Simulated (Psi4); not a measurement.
# SnCl2 (SMILES [Cl][Sn][Cl]) at MN15/def2-QZVPP (density fitting, core potential, sweep point 6)

Aim: the vertical ionisation energy of SnCl2 at MN15/def2-QZVPP (density fitting, core potential, sweep point 6), from 2 runs. The job is set up through a Python script.

The calculation is run with Psi4 1.11.

### Step 1. Starting point

SnCl2: 3 atoms, total charge 0, spin state singlet. SMILES: `[Cl][Sn][Cl]`. Geometry: relaxed at PBE0-D4/def2-TZVP.

Bond lengths: Cl1–Sn2 2.363 Å, Sn2–Cl3 2.363 Å. Angles: Cl1–Sn2–Cl3 98.4°.

### Step 2. The energy at MN15/def2-QZVPP (density fitting, core potential, sweep point 6)

File run.py:

```python
import psi4

psi4.set_memory('1600 MB')
psi4.set_num_threads(1)
psi4.core.set_output_file('psi4.out', False)

m = psi4.geometry("""
Cl     1.154200     1.220700     0.756000
Sn    -0.796900     0.518900    -0.376600
Cl    -0.368200    -1.804500    -0.392600
symmetry c1
""")

psi4.set_options(dict(basis='def2-QZVPP', puream=True, scf_type='df', dft_radial_points=99, dft_spherical_points=590))

E = psi4.energy('mn15')
print(f'mn15 energy: {E:.10f} Eh')
for k, v in sorted(psi4.core.scalar_variables().items()):
    print(f'{k:45s} {v:18.10f}')
```

On the command line:

```bash
python run.py
```

psi4.out:

```text
=> Loading Basis Set <=

    Name: DEF2-QZVPP
    Role: ORBITAL
    Keyword: BASIS

    !!!  WARNING: ECP capability is in beta. Please check occupations closely.  !!!

         ---------------------------------------------------------
                                   SCF
                              RKS Reference
                        1 Threads,   1525 MiB Core
         ---------------------------------------------------------

  ==> Geometry <==

    Molecular point group: c1
    Full point group: Cs

    Geometry (in Angstrom), charge = 0, multiplicity = 1:

       Center              X                  Y                   Z               Mass
    ------------   -----------------  -----------------  -----------------  -----------------
         CL           1.771640920976     1.004910468349    -0.000000000000    34.968852682000
         SN          -0.483403132348     0.300017903792     0.000000000000   119.902201630000
         CL          -0.114134443129    -2.033620432618     0.000000000000    34.968852682000

  Running in c1 symmetry.

  Rotational constants: A =      0.16002  B =      0.07539  C =      0.05125 [cm^-1]
  Rotational constants: A =   4797.17458  B =   2260.14019  C =   1536.31904 [MHz]
  Nuclear repulsion =  210.297974598311555

  Charge       = 0
  Multiplicity = 1
  Electrons    = 56
  Nalpha       = 28
  Nbeta        = 28

  ==> Algorithm <==

  SCF Algorithm Type is DF.
  DIIS enabled.
  MOM disabled.
  Fractional occupation disabled.
  Guess Type is SAD.
  Energy threshold   = 1.00e-06
  Density threshold  = 1.00e-06
  Integral threshold = 1.00e-12

  ==> Primary Basis <==

  Basis Set: DEF2-QZVPP
    Blend: DEF2-QZVPP
    Number of shells: 66
    Number of basis functions: 222
    Number of Cartesian functions: 276
    Spherical Harmonics?: true
    Max angular momentum: 4

  Core potential: DEF2-QZVPP
    Number of shells: 4
    Number of ECP primitives: 18
    Number of ECP core electrons: 28
    Max angular momentum: 3

  ==> DFT Potential <==

   => LibXC <=

    Version 7.1.2

   => Composite Functional: MN15 <=

   MN15 Hybrid Meta-GGA Exchange-Correlation Functional

    Deriv               =              1
    GGA                 =           TRUE
    Meta                =           TRUE

    Exchange Hybrid     =           TRUE
    MP2 Hybrid          =          FALSE

   => Exchange Functionals <=

    1.0000   XC_HYB_MGGA_X_MN15

   => Exact (HF) Exchange <=

    0.4400               HF

   => Correlation Functionals <=

    1.0000   XC_MGGA_C_MN15

   => LibXC Density Thresholds  <==

    XC_MGGA_C_MN15:  1.00E-15
    XC_HYB_MGGA_X_MN15:  1.00E-15

   => Molecular Quadrature <=

    Radial Scheme          =       TREUTLER
    Pruning Scheme         =           NONE
    Nuclear Scheme         =       TREUTLER

    Blocking Scheme        =         OCTREE
    BS radius alpha        =              1
    Pruning alpha          =              1
    Radial Points          =             99
    Spherical Points       =            590
    Total Points           =         167862
    Total Blocks           =           1392
    Max Points             =            256
    Max Functions          =            206
    Weights Tolerance      =       1.00E-15

   => Loading Basis Set <=

    Name: (DEF2-QZVPP AUX)
    Role: JKFIT
    Keyword: DF_BASIS_SCF

  ==> Integral Setup <==

  DFHelper Memory: AOs need 0.180 GiB; user supplied 0.180 GiB.
  SCF_SUBTYPE=INCORE selected. In-core MEM_DF algorithm will be used.
  Using in-core AOs.

  ==> MemDFJK: Density-Fitted J/K Matrices <==

    J tasked:                   Yes
    K tasked:                   Yes
    wK tasked:                   No
    Memory [MiB]:               184
    Algorithm:                 Core
    Schwarz Cutoff:           1E-12
    Mask sparsity (%):       4.8860
    Fitting Condition:        1E-10

   => Auxiliary Basis Set <=

  Basis Set: (DEF2-QZVPP AUX)
    Blend: DEF2-UNIVERSAL-JKFIT
    Number of shells: 122
    Number of basis functions: 474
    Number of Cartesian functions: 619
    Spherical Harmonics?: true
    Max angular momentum: 5

  Cached 50.0% of DFT collocation blocks in 0.917 [GiB].

  Minimum eigenvalue in the overlap matrix is 4.4540249163E-04.
  Reciprocal condition number of the overlap matrix is 7.8699309094E-05.
    Using symmetric orthogonalization.

  ==> Pre-Iterations <==

  SCF Guess: Superposition of Atomic Densities via on-the-fly atomic UHF (no occupation information).

   -------------------------
    Irrep   Nso     Nmo
   -------------------------
     A        222     222
   -------------------------
    Total     222     222
   -------------------------

  ==> Iterations <==

                           Total Energy        Delta E     RMS |[F,P]|

   @DF-RKS iter SAD: -1132.82362651252242   -1.13282e+03   0.00000e+00
   @DF-RKS iter   1: -1134.15641334198563   -1.33279e+00   3.86166e-03 ADIIS/DIIS
   @DF-RKS iter   2: -1134.20585462895338   -4.94413e-02   3.14694e-03 ADIIS/DIIS
   @DF-RKS iter   3: -1134.34210523064394   -1.36251e-01   4.77965e-04 ADIIS/DIIS
   @DF-RKS iter   4: -1134.34452661322439   -2.42138e-03   1.70103e-04 ADIIS/DIIS
   @DF-RKS iter   5: -1134.34491949921062   -3.92886e-04   2.10888e-05 DIIS
   @DF-RKS iter   6: -1134.34493019422257   -1.06950e-05   1.29652e-05 DIIS
   @DF-RKS iter   7: -1134.34493408529534   -3.89107e-06   2.07075e-06 DIIS
   @DF-RKS iter   8: -1134.34493422079140   -1.35496e-07   6.83956e-07 DIIS
  Energy and wave function converged.

  ==> Post-Iterations <==

   Electrons on quadrature grid:
      Ntotal   =   55.9999999362 ; deviation = -6.375e-08

    Orbital Energies [Eh]
    ---------------------

    Doubly Occupied:

       1A   -100.395511     2A   -100.395508     3A     -9.174519
       4A     -9.174514     5A     -7.184640     6A     -7.184637
       7A     -7.180913     8A     -7.180910     9A     -7.178894
      10A     -7.178891    11A     -4.983505    12A     -3.415328
      13A     -3.408989    14A     -3.406691    15A     -1.119994
      16A     -1.117216    17A     -1.115192    18A     -1.115188
      19A     -1.110278    20A     -0.842795    21A     -0.822947
      22A     -0.531216    23A     -0.405772    24A     -0.383929
      25A     -0.379415    26A     -0.359414    27A     -0.349964
      28A     -0.321624

    Virtual:

      29A     -0.103804    30A     -0.017388    31A     -0.010087
      32A      0.073501    33A      0.097187    34A      0.105986
      35A      0.112005    36A      0.150720    37A      0.150766
      38A      0.155130    39A      0.174321    40A      0.186621
      41A      0.241087    42A      0.247612    43A      0.256535
      44A      0.264979    45A      0.272801    46A      0.292273
      47A      0.328279    48A      0.341243    49A      0.347862
      50A      0.365375    51A      0.371951    52A      0.382445
      53A      0.415527    54A      0.416356    55A      0.420843
      56A      0.469648    57A      0.489183    58A      0.511472
      59A      0.523329    60A      0.564938    61A      0.570888
      62A      0.587398    63A      0.594809    64A      0.602708
      65A      0.624728    66A      0.638148    67A      0.643782
      68A      0.661035    69A      0.696854    70A      0.731949
      71A      0.736498    72A      0.738857    73A      0.868269
      74A      0.890306    75A      1.103152    76A      1.103641
      77A      1.112277    78A      1.126609    79A      1.134595
      80A      1.147648    81A      1.153353    82A      1.155180
      83A      1.167953    84A      1.169841    85A      1.189267
      86A      1.203470    87A      1.219057    88A      1.225534
      89A      1.225561    90A      1.243055    91A      1.249353
      92A      1.251473    93A      1.286933    94A      1.291066
      95A      1.293681    96A      1.297522    97A      1.303973
      98A      1.320332    99A      1.323784   100A      1.337015
     101A      1.374602   102A      1.380395   103A      1.394407
     104A      1.412299   105A      1.449726   106A      1.478665
     107A      1.525208   108A      1.531233   109A      1.540227
     110A      1.558685   111A      1.578192   112A      1.586044
     113A      1.683156   114A      1.697316   115A      1.700071
     116A      1.728000   117A      1.731000   118A      1.745183
     119A      1.759614   120A      1.843589   121A      2.010901
     122A      2.034257   123A      2.079407   124A      2.128354
     125A      2.151200   126A      2.152310   127A      2.169388
     128A      2.244442   129A      2.309031   130A      2.442376
     131A      2.511277   132A      2.744512   133A      2.759101
     134A      2.759417   135A      2.763372   136A      2.765020
     137A      3.018315   138A      3.024715   139A      3.173840
     140A      3.184888   141A      3.189235   142A      3.210445
     143A      3.292760   144A      3.293433   145A      3.298910
     146A      3.350223   147A      3.459805   148A      3.491181
     149A      3.521524   150A      3.525762   151A      3.531261
     152A      3.533789   153A      3.533841   154A      3.534088
     155A      3.534985   156A      3.535566   157A      3.552273
     158A      3.565599   159A      3.568078   160A      3.581349
     161A      3.603297   162A      3.635562   163A      3.643505
     164A      3.689760   165A      3.733563   166A      3.780253
     167A      3.792448   168A      3.794794   169A      3.810185
     170A      3.831703   171A      3.834310   172A      3.837192
     173A      3.839984   174A      3.863485   175A      3.888537
     176A      3.903758   177A      3.934781   178A      3.941085
     179A      3.958771   180A      4.068932   181A      4.258649
     182A      4.260312   183A      4.296080   184A      4.328168
     185A      4.793673   186A      4.821759   187A      8.162709
     188A      8.194118   189A      8.310581   190A      8.341626
     191A      8.351036   192A      8.373093   193A      8.378803
     194A      8.651060   195A      8.685848   196A     10.493006
     197A     10.502104   198A     10.503758   199A     10.518042
     200A     10.578938   201A     10.584824   202A     10.586914
     203A     10.617149   204A     10.665789   205A     10.682975
     206A     11.608155   207A     27.854695   208A     27.882435
     209A     33.955719   210A     34.036602   211A     34.082816
     212A     40.785207   213A     40.786472   214A     40.786572
     215A     40.790355   216A     40.837812   217A     40.847978
     218A     72.221720   219A     96.021381   220A     96.048368
     221A    504.426899   222A    504.474239

    Final Occupation by Irrep:
              A
    DOCC [    28 ]
    NA   [    28 ]
    NB   [    28 ]

  @DF-RKS Final Energy: -1134.34493422079140

   => Energetics <=

    Nuclear Repulsion Energy =            210.2979745983115549
    One-Electron Energy =               -2067.1264877017638355
    Two-Electron Energy =                 764.8536515928950621
    DFT Exchange-Correlation Energy =     -42.3700727102343464
    Empirical Dispersion Energy =           0.0000000000000000
    VV10 Nonlocal Energy =                  0.0000000000000000
    Total Energy =                      -1134.3449342207916288

Computation Completed

Properties will be evaluated at   0.000000,   0.000000,   0.000000 [a0]

Properties computed using the SCF density matrix

 Multipole Moments:

 ------------------------------------------------------------------------------------
     Multipole            Electronic (a.u.)      Nuclear  (a.u.)        Total (a.u.)
 ------------------------------------------------------------------------------------

 L = 1.  Multiply by 2.5417464519 to convert [e a0] to [Debye]
 Dipole X            :        -34.3017006           33.1509764           -1.1507242
 Dipole Y            :         21.2889689          -20.5747249            0.7142441
 Dipole Z            :         -0.0000007           -0.0000000           -0.0000007
 Magnitude           :                                                    1.3543673

 ------------------------------------------------------------------------------------

	total time  =         27 seconds =       0.45 minutes
```

Standard output:

```text
mn15 energy: -1134.3449342208 Eh
CURRENT ENERGY                                  -1134.3449342208
CURRENT REFERENCE ENERGY                        -1134.3449342208
DD SOLVATION ENERGY                                 0.0000000000
DFT FUNCTIONAL TOTAL ENERGY                     -1134.3449342208
DFT TOTAL ENERGY                                -1134.3449342208
DFT VV10 ENERGY                                     0.0000000000
DFT XC ENERGY                                     -42.3700727102
GRID ELECTRONS ALPHA                               27.9999999681
GRID ELECTRONS BETA                                27.9999999681
GRID ELECTRONS TOTAL                               55.9999999362
NUCLEAR REPULSION ENERGY                          210.2979745983
ONE-ELECTRON ENERGY                             -2067.1264877018
PCM POLARIZATION ENERGY                             0.0000000000
PE ENERGY                                           0.0000000000
SCF ITERATION ENERGY                            -1134.3449342208
SCF ITERATIONS                                      8.0000000000
SCF TOTAL ENERGY                                -1134.3449342208
TWO-ELECTRON ENERGY                               764.8536515929
XC GRID RADIAL POINTS                              99.0000000000
XC GRID SPHERICAL POINTS                          590.0000000000
XC GRID TOTAL POINTS                           167862.0000000000
```

Wall time 29 s (1 thread of Intel Xeon Platinum 8488C (Sapphire Rapids), shared host); peak memory 1.4 GiB.

(Continued in part 2 of 2.)
